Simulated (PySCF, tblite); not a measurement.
# C3H5BF4O2: geometry, infrared bands and NMR shifts

Wanted: the infrared bands and NMR shifts of C3H5BF4O2 (`BOC[C@H](F)OC(F)(F)F`), by calculation.

The runs use tblite 0.8.0 and PySCF 2.14.0, with density-fitted response routines of our own; the level of theory stands in each step. All values are computed, except where a source is named. Atoms are numbered from 0 throughout.

### 1 The molecule as given

15 atoms, charge 0, multiplicity 1; geometry from: force field or distance geometry start.

Bonds of the start (Å): B0–O1 1.46, O1–C2 1.43, C2–C3 1.52, C3–F4 1.40, C3–O5 1.41, O5–C6 1.42, C6–F7 1.39, C6–F8 1.38, C6–F9 1.38, B0–H10 1.19, B0–H11 1.19, C2–H12 1.11, C2–H13 1.11, C3–H14 1.11.

### 2 Relaxing the molecule with GFN2-xTB

The job: settings as JSON, then the geometry in Å.

```
{"job": {"kind": "relax", "xc": "GFN2-xTB", "basis": "xTB"}, "charge": 0, "multiplicity": 1}
B     -2.929300     0.360300     0.011900
O     -1.490500     0.526900    -0.178800
C     -0.855700    -0.730900     0.038500
C      0.640900    -0.566500    -0.154900
F      1.234900    -1.817000     0.020200
O      1.132800     0.318700     0.830800
C      2.378200     0.875500     0.433500
F      3.304300    -0.112200     0.130700
F      2.885800     1.612800     1.488200
F      2.205100     1.714400    -0.644800
H     -3.627400     0.097500    -0.913600
H     -3.425600     0.522000     1.080000
H     -1.229700    -1.476700    -0.698800
H     -1.049100    -1.109200     1.065200
H      0.820900    -0.207600    -1.184700
```

Launch:

```sh
$ OMP_NUM_THREADS=1 python probes_run.py task.json out
```

This one command runs all jobs of the session in turn.

Output:

```text
step      E/eV     max force
  0   -1014.36727    3.034
  1   -1014.74937    1.376
  2   -1014.86343    0.937
  3   -1014.88418    0.365
  4   -1014.90647    0.246
  5   -1014.91465    0.311
  6   -1014.92758    0.301
  7   -1014.93746    0.294
  8   -1014.94841    0.337
  9   -1014.96106    0.424
 10   -1014.98253    0.558
 11   -1015.02117    0.773
 12   -1015.07565    1.051
 13   -1015.16869    0.964
 14   -1015.30489    0.614
 15   -1015.34610    0.724
 16   -1015.41867    0.541
 17   -1015.46695    0.527
 18   -1015.52462    0.532
 19   -1015.57404    0.580
 20   -1015.63426    0.616
 21   -1015.69747    0.602
 22   -1015.75343    0.518
 23   -1015.79047    0.413
 24   -1015.81272    0.361
 25   -1015.82701    0.461
 26   -1015.83830    0.280
 27   -1015.84699    0.236
 28   -1015.85184    0.127
 29   -1015.85370    0.100
 30   -1015.85525    0.100
 31   -1015.85643    0.088
 32   -1015.85781    0.107
 33   -1015.85920    0.109
 34   -1015.86053    0.099
 35   -1015.86154    0.083
 36   -1015.86228    0.080
 37   -1015.86294    0.070
 38   -1015.86359    0.075
 39   -1015.86416    0.069
 40   -1015.86464    0.061
 41   -1015.86511    0.054
 42   -1015.86565    0.074
 43   -1015.86626    0.080
 44   -1015.86681    0.056
 45   -1015.86725    0.050
 46   -1015.86769    0.060
 47   -1015.86819    0.067
 48   -1015.86869    0.053
 49   -1015.86910    0.039
 50   -1015.86940    0.037
 51   -1015.86962    0.037
 52   -1015.86981    0.034
 53   -1015.86996    0.035
 54   -1015.87011    0.032
 55   -1015.87030    0.052
 56   -1015.87061    0.067
 57   -1015.87105    0.067
 58   -1015.87158    0.063
 59   -1015.87217    0.071
 60   -1015.87284    0.067
 61   -1015.87364    0.083
 62   -1015.87446    0.086
 63   -1015.87514    0.090
 64   -1015.87567    0.078
 65   -1015.87618    0.060
 66   -1015.87678    0.066
 67   -1015.87743    0.077
 68   -1015.87806    0.078
 69   -1015.87868    0.081
 70   -1015.87945    0.091
 71   -1015.88057    0.102
 72   -1015.88207    0.126
 73   -1015.88360    0.143
 74   -1015.88567    0.115
 75   -1015.88771    0.099
 76   -1015.88864    0.085
 77   -1015.88973    0.080
 78   -1015.89062    0.068
 79   -1015.89117    0.051
 80   -1015.89168    0.069
 81   -1015.89199    0.060
 82   -1015.89222    0.042
 83   -1015.89238    0.037
 84   -1015.89261    0.037
 85   -1015.89288    0.044
 86   -1015.89329    0.059
 87   -1015.89374    0.061
 88   -1015.89411    0.050
 89   -1015.89437    0.044
 90   -1015.89458    0.038
 91   -1015.89480    0.048
 92   -1015.89498    0.034
 93   -1015.89509    0.023
 94   -1015.89515    0.017
 95   -1015.89520    0.019
 96   -1015.89525    0.015
 97   -1015.89528    0.015
 98   -1015.89531    0.015
 99   -1015.89534    0.014
100   -1015.89539    0.025
101   -1015.89551    0.032
102   -1015.89573    0.038
103   -1015.89606    0.035
104   -1015.89639    0.045
105   -1015.89666    0.053
106   -1015.89690    0.054
107   -1015.89721    0.044
108   -1015.89753    0.052
109   -1015.89785    0.040
110   -1015.89805    0.037
111   -1015.89818    0.028
112   -1015.89827    0.017
113   -1015.89833    0.011
114   -1015.89834    0.007
```

Relaxation path: (not every step is listed)

```tsv
step	energy from step 0 (eV)	largest force (eV/Å)
0	0.0000	3.0337
1	-0.3821	1.3761
2	-0.4962	0.9373
3	-0.5169	0.3648
4	-0.5392	0.2465
5	-0.5474	0.3109
6	-0.5603	0.3007
7	-0.5702	0.2939
8	-0.5811	0.3365
18	-1.1574	0.5321
28	-1.4846	0.1270
38	-1.4963	0.0746
48	-1.5014	0.0527
58	-1.5043	0.0630
68	-1.5108	0.0781
78	-1.5234	0.0683
88	-1.5268	0.0505
98	-1.5280	0.0149
108	-1.5303	0.0517
109	-1.5306	0.0397
110	-1.5308	0.0368
111	-1.5309	0.0279
112	-1.5310	0.0174
113	-1.5311	0.0108
114	-1.5311	0.0067
```

Close pairs (by a distance rule), those that changed most:

```tsv
bond	before (Å)	after (Å)	change (Å)
B0–O1	1.461	1.329	-0.132
O5–C6	1.421	1.333	-0.088
C6–F8	1.383	1.323	-0.060
C6–F7	1.387	1.334	-0.053
C6–F9	1.377	1.343	-0.034
C3–F4	1.395	1.363	-0.033
O1–C2	1.426	1.397	-0.028
B0–H10	1.189	1.169	-0.020
```

The end geometry stands in the next job.

### 3 Infrared spectrum with GFN2-xTB

The job: settings as JSON, then the geometry in Å.

```
{"job": {"kind": "ir", "xc": "GFN2-xTB", "basis": "xTB"}, "charge": 0, "multiplicity": 1}
B     -2.463669     0.658316     0.091620
O     -1.696344    -0.176317    -0.601956
C     -0.880150    -1.157238    -0.032473
C      0.585921    -0.767308    -0.238487
F      1.389673    -1.841079     0.003284
O      0.898366     0.249939     0.681964
C      1.979201     0.989957     0.437045
F      3.125817     0.308012     0.459791
F      2.063541     1.941732     1.352403
F      1.937682     1.591391    -0.763254
H     -3.060248     1.427305    -0.555149
H     -2.546206     0.607319     1.265141
H     -1.051973    -2.109342    -0.546813
H     -1.060491    -1.271650     1.042754
H      0.774465    -0.443047    -1.272472
```

Output:

```text
mode    cm-1     km/mol
  1      22.8      0.10
  2      36.9      0.65
  3      66.1      2.42
  4      84.3      1.51
  5     157.5      1.10
  6     198.1      2.91
  7     311.6      1.29
  8     350.1     12.68
  9     377.8      4.43
 10     393.4      2.65
 11     436.8     19.44
 12     483.0     19.53
 13     517.0      7.98
 14     546.8     23.68
 15     605.5     33.31
 16     634.2      7.89
 17     834.7     23.79
 18     888.0    114.27
 19     927.6      8.27
 20     944.7     18.68
 21    1004.2     42.26
 22    1025.7     96.32
 23    1049.7    509.71
 24    1078.0     52.09
 25    1091.6     47.74
 26    1144.6    332.24
 27    1172.2     46.22
 28    1188.6    462.53
 29    1207.2    166.02
 30    1251.6     29.89
 31    1292.8      2.02
 32    1317.5     31.65
 33    1338.0    210.78
 34    1430.4      4.36
 35    2569.1    134.62
 36    2668.2    122.43
 37    2909.2      6.32
 38    2931.4     26.56
 39    2941.2      9.71
```

The strongest bands and the atoms that carry them (share of the mass-weighted mode):

```tsv
cm⁻¹	km/mol	atoms
888	114.3	H11 37 %, H10 35 %, B0 26 %
1050	509.7	C6 70 %, F7 11 %
1145	332.2	C6 57 %, F8 12 %
1189	462.5	C6 48 %, O5 19 %
1207	166.0	H13 27 %, H12 21 %, C6 17 %, O5 11 %
1338	210.8	B0 36 %, O1 31 %, H12 13 %
2569	134.6	H11 90 %
2668	122.4	H10 88 %
```

### 4 Nuclear shieldings: PBE0/pcSseg-1

Settings changed since step 3:

```diff
@@ -1,2 +1,2 @@
-{"job": {"kind": "ir", "xc": "GFN2-xTB", "basis": "xTB"}, "charge": 0, "multiplicity": 1}
+{"job": {"kind": "nmr", "xc": "PBE0", "basis": "pcSseg-1"}, "charge": 0, "multiplicity": 1}
 B     -2.463669     0.658316     0.091620
```

Level: GIAO PBE0/pcSseg-1 NMR shielding, non-relativistic, gas phase.

Output:

```text
coarse grid: 13960 points
cycle   1  E = -690.9209767310  dE =  1.751e+00  |g| = 1.209e+00  |ddm| = 3.283e+00
cycle   2  E = -690.6820046316  dE =  2.390e-01  |g| = 1.759e+00  |ddm| = 1.495e+00
cycle   3  E = -691.1627335115  dE = -4.807e-01  |g| = 1.011e-01  |ddm| = 9.384e-01
cycle   4  E = -691.1636307442  dE = -8.972e-04  |g| = 7.413e-02  |ddm| = 9.752e-02
cycle   5  E = -691.1645512203  dE = -9.205e-04  |g| = 9.403e-03  |ddm| = 4.710e-02
cycle   6  E = -691.1645642864  dE = -1.307e-05  |g| = 2.694e-03  |ddm| = 7.514e-03
cycle   7  E = -691.1645653651  dE = -1.079e-06  |g| = 8.946e-04  |ddm| = 2.123e-03
final grid: 140528 points
cycle   8  E = -691.2690813278  dE = -5.912e-05  |g| = 1.196e-02  |ddm| = 2.244e-02
cycle   9  E = -691.2690581976  dE =  2.313e-05  |g| = 1.704e-02  |ddm| = 1.445e-02
cycle  10  E = -691.2691057108  dE = -4.751e-05  |g| = 1.223e-03  |ddm| = 8.918e-03
cycle  11  E = -691.2691059997  dE = -2.889e-07  |g| = 4.201e-04  |ddm| = 1.243e-03
cycle  12  E = -691.2691060271  dE = -2.738e-08  |g| = 1.122e-04  |ddm| = 2.923e-04
cycle  13  E = -691.2691060292  dE = -2.144e-09  |g| = 2.837e-05  |ddm| = 7.894e-05
cycle  14  E = -691.2691060294  dE = -1.201e-10  |g| = 9.336e-06  |ddm| = 2.082e-05
converged SCF energy = -691.2691060294

GIAO shielding tensors (ppm)
atom      isotropic    diamagn.    paramagn.     s11        s22        s33       span
  0 B       52.791     195.639    -142.848     15.221     44.674     98.478     83.257
  1 O      129.154     395.186    -266.032    -76.439    105.913    357.988    434.426
  2 C      108.160     245.330    -137.169     84.680     91.155    148.646     63.965
  3 C       75.944     244.218    -168.275     55.766     72.164     99.902     44.136
  4 F      329.525     471.202    -141.677    239.128    339.905    409.541    170.413
  5 O      173.954     403.285    -229.331    146.255    178.902    196.706     50.451
  6 C       56.417     236.767    -180.349     52.116     54.663     62.474     10.358
  7 F      240.136     468.735    -228.599    168.517    204.167    347.725    179.208
  8 F      246.123     469.185    -223.062    184.077    203.906    350.385    166.308
  9 F      250.786     473.580    -222.794    167.791    220.101    364.468    196.677
 10 H       26.783      30.423      -3.640     25.934     26.161     28.255      2.322
 11 H       26.544      30.927      -4.384     24.504     26.299     28.828      4.324
 12 H       26.888      27.696      -0.808     23.067     27.355     30.241      7.174
 13 H       27.316      29.861      -2.545     24.458     27.556     29.934      5.476
 14 H       25.482      30.457      -4.975     23.587     25.447     27.414      3.827
```

Wall time 35 s (1 thread of Arm Neoverse V1, shared host); peak memory 0.98 GiB.

Shifts follow as δ = σ(reference) − σ, with reference shieldings (ppm) from runs at the same level and on the same kind of geometry: ¹H TMS 31.72, ¹³C TMS 186.9, ¹⁹F CFCl3 170.9, ¹⁷O H2O 336.1, ¹¹B BF3·OEt2 100.1. The references are single molecules in the gas phase, so shifts against H2O, NH3, PH3, H3PO4 or CFCl3 are not on the usual liquid scales and can be off by tens of ppm. Atoms listed in one row are averaged.

```tsv
atoms	environment	σ (ppm)	δ (ppm)	δ scaled to CDCl3
C6	CF3 carbon	56.4	130.5	125.5
C3	sp3 CH bonded to F and O	75.9	111.0	106.4
C2	sp3 CH2 bonded to O	108.2	78.8	75.0
H14	hydrogen on an sp3 CH bonded to F and O	25.48	6.23	5.98
H10, H11	hydrogen on a boron bonded to O	26.66	5.05	–
H12	hydrogen on an sp3 CH2 bonded to O	26.89	4.83	4.66
H13	hydrogen on an sp3 CH2 bonded to O	27.32	4.40	4.25
B0	boron bonded to O, 2 H	52.8	47.3	–
O1	oxygen bonded to C, B	129.2	206.9	–
O5	ether oxygen	174.0	162.1	–
F7, F8, F9	fluorine of an OCF3 group	245.7	-74.7	–
F4	fluorine on an sp3 carbon	329.5	-158.6	–
```

The scaled column applies a straight-line fit of computed shieldings to shifts measured in CDCl3, and one for carbons that bear F (root-mean-square error 0.16 ppm for H, 1.9 ppm for C).

The run also stored atomic charges by several schemes (e):

```tsv
atoms	Mulliken	IAO	Hirshfeld	ESP fit
B0	0.28	0.14	0.17	0.48
O1	-0.47	-0.35	-0.14	-0.38
C2	0.09	-0.07	0.01	0.02
C3	0.37	0.34	0.13	0.25
F4	-0.30	-0.30	-0.10	-0.21
O5	-0.47	-0.35	-0.13	-0.32
C6	0.95	0.95	0.31	0.72
F7, F8, F9	-0.25	-0.28	-0.09	-0.20
```

Mayer bond orders: B0–O1 1.25, O1–C2 0.88, C2–C3 1.01, C3–F4 0.95, C3–O5 0.90, O5–C6 1.07, C6–F7 1.03, C6–F8 1.07, C6–F9 1.00.

### 5 Summary of results

| quantity | value |
| --- | --- |
| strongest single infrared mode (GFN2-xTB) | 1050 cm⁻¹, 510 km/mol |
| zero-point energy (GFN2-xTB) | 56.4 kcal/mol |
| ¹³C shifts against TMS (PBE0/pcSseg-1) | 130.5, 111.0, 78.8 ppm |
| ¹H shifts against TMS (PBE0/pcSseg-1, means over atoms taken as alike) | 6.23, 5.05, 4.83, 4.40 ppm |
| ¹¹B shifts against BF3·OEt2 (PBE0/pcSseg-1) | 47.3 ppm |
| ¹⁷O shifts against H2O (PBE0/pcSseg-1) | 206.9, 162.1 ppm |
| ¹⁹F shifts against CFCl3 (PBE0/pcSseg-1, means over atoms taken as alike) | -74.7, -158.6 ppm |

What this shows: Relaxing lowered the energy by 1.531 eV in 114 steps; the close pair that moved most is B0–O1, from 1.461 to 1.329 Å. All 39 modes are real, so the xTB geometry is a minimum. The strongest single mode, at 1050 cm⁻¹, moves mainly C6. Unscaled tight-binding wavenumbers are off by several per cent, some by more. Its intensities can rank the bands wrongly. H14 (hydrogen on an sp3 CH bonded to F and O) lies farthest downfield among hydrogen, at 6.23 ppm; its carbon carries F and O, an electronegative neighbour. At PBE0/pcSseg-1: The largest span, 434 ppm, is at O1, where the paramagnetic term is -266 ppm.
